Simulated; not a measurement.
# SnH2+ (doublet): trial inputs and their diagnosis at angle H2–Sn1–H3 = 104.1°

2 inputs are run for SnH2+ (doublet) as typed; the log has to tell whether the result can be used and what must change.

Program: an electronic-structure code, Gaussian basis. Level of theory: the settings change from run to run. These are calculated values, not measurements.

15 further runs of the same task are left out: 9 that didn't finish, 6 set aside as unsound or not needed.

## Step 1: The system

The geometry derives from a PBE0/def2-TZVP stationary point (not a proven minimum). One angle is set to the value named; bond lengths are kept. No spin-orbit coupling is included. Elements past krypton take def2 core potentials.

3 atoms, charge 1, spin multiplicity 2.

Atoms are counted from 1 here; the program's logs count them from 0.

Bond lengths: Sn1–H2 1.655 Å, Sn1–H3 1.655 Å. Angles: H2–Sn1–H3 104.1°.

## Step 2: Attempt 1

in.yaml reads:

```yaml
crystal:
  periodic: [false, false, false]
  atoms:
    - {symbol: Sn, position_ang: [-0.016999, 0.000000, 0.000000]}
    - {symbol: H, position_ang: [1.001028, 0.000000, -1.305362]}
    - {symbol: H, position_ang: [1.001028, 0.000000, 1.305362]}
basis:
  gaussian: {orbitals: def2-SVP, point_charges: [{charge: -1.00, position_ang: [4.114, 0.612, 0.424]}]}
total_charge: 1
correlation: {method: fic_mrcisd_q, electrons: outside_noble_gas, active_space: {window: {electrons: 3, orbitals: 3}}}
magnetization: {spin_polarized: true, initial_magnetization: 1}
```

Launch:

```
> dft run in.yaml --threads 1 --pin off --events-out ev --progress --plain --max-ram 2393MiB
```

Standard output:

```text
Error: invalid value for `correlation.active_space`: it starts from restricted Hartree–Fock orbitals; set hamiltonian.xc: hf without magnetization.spin_polarized
```

Wall time 0.04 s (1 thread of AMD EPYC, shared host).

What is wrong: The run was refused. An active space is asked on unrestricted orbitals. To mend it, drop spin_polarized: true.

## Step 3: Attempt 2

in.yaml reads:

```yaml
crystal:
  periodic: [false, false, false]
  atoms:
    - {symbol: Sn, position_ang: [-0.016999, 0.000000, 0.000000]}
    - {symbol: H, position_ang: [1.001028, 0.000000, -1.305362]}
    - {symbol: H, position_ang: [1.001028, 0.000000, 1.305362]}
basis:
  gaussian: {orbitals: def2-SVP}
total_charge: 1
correlation: {active_space: {window: {electrons: 3, orbitals: 3}}}
magnetization: {spin_polarized: true, initial_magnetization: 1}
```

Same command.

Standard output:

```text
Error: invalid value for `correlation.active_space`: it starts from restricted Hartree–Fock orbitals; set hamiltonian.xc: hf without magnetization.spin_polarized
```

Wall time 0.03 s (1 thread of AMD EPYC, shared host).

What is wrong: The run was refused. An active space is asked on unrestricted orbitals. Cure: drop spin_polarized: true.

## Step 4: Summary

```csv
attempt,level,ended,cause,time
1,"MRCISD+Q(3,3)/def2-SVP",refused,an active space is asked on unrestricted orbitals,0.04 s
2,"CASSCF(3,3)/def2-SVP",refused,an active space is asked on unrestricted orbitals,0.03 s
```

2 refused.
